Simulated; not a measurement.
What does this script print? It uses the program's Python interface.

The script, `run_tae.py`:
```python
"""Energy to split CH3Al2I into its atoms."""

from collections import Counter

import dft as az


def total_energy(molecule, charge=0, unpaired=0):
    calc = (
        molecule.calculation()
        .basis(gaussian="def2-TZVP")
        .functional("b3lyp")
    )
    if charge:
        calc = calc.charge(charge)
    if unpaired:
        calc = calc.spin("collinear", total=unpaired)
    return calc.run().report["free_energy_ev"]

GEOMETRY = """
I    -2.46960   -2.77160    1.07990
Al   -0.85240   -0.91220    0.30350
C     0.51660    0.46080    0.60500
Al    0.41790    0.57780   -1.35450
H     0.20100    1.34970    1.15080
H     1.52350    0.06770    0.95750
H     0.72430    1.15990   -2.78790
"""


def main() -> None:
    molecule = az.Crystal.molecule()
    for line in GEOMETRY.strip().splitlines():
        symbol, *xyz = line.split()
        molecule = molecule.atom(symbol, [float(v) for v in xyz])

    # Hund ground states
    unpaired = {"I": 1, "Al": 1, "C": 2, "H": 1}
    counts = Counter(site.symbol for site in molecule.cartesian_sites)
    atom_energy = {s: total_energy(az.Crystal.molecule().atom(s, (0, 0, 0)), 0, unpaired[s]) for s in counts}
    whole = total_energy(molecule, 0, 0)
    for s, e in atom_energy.items():
        print(f"{s:2s} x{counts[s]}  {e:14.5f} eV")
    print(f"CH3Al2I: {whole:.5f} eV")
    split = sum(counts[s] * e for s, e in atom_energy.items()) - whole
    print(f"atomisation energy (no zero-point term): {23.060548 * split:.1f} kcal/mol, {split / sum(counts.values()):.3f} eV an atom")


if __name__ == "__main__":
    main()
```

Output of `python run_tae.py`:
```text
I  x1     -8102.96249 eV
Al x2     -6595.70189 eV
C  x1     -1030.20887 eV
H  x3       -13.66431 eV
CH3Al2I: -22384.95585 eV
atomisation energy (no zero-point term): 447.1 kcal/mol, 2.770 eV an atom
```

447.1 kcal/mol from the electronic energies, without the zero-point term.

Notes:
- Total energies depend on the basis set; only differences at equal settings carry meaning.
- The geometry is a force-field or estimated start, not a minimum of this method, and the basis set is short of its limit. All parts are taken at fixed geometry, without zero-point energy.
- def2 sets replace the cores of elements past krypton by effective core potentials.
- b3lyp holds the VWN-RPA fit, as in Gaussian; the form of ORCA and Turbomole is b3lyp5.
- The spin-orbit lowering of heavy atoms is left out.
- It ran for 5.1 s on 1 thread of Intel(R) Xeon(R) 6975P-C (Granite Rapids) (shared host), peak memory 0.4 GiB.

(Lines on the test bed's own set-up are left out of the output.)
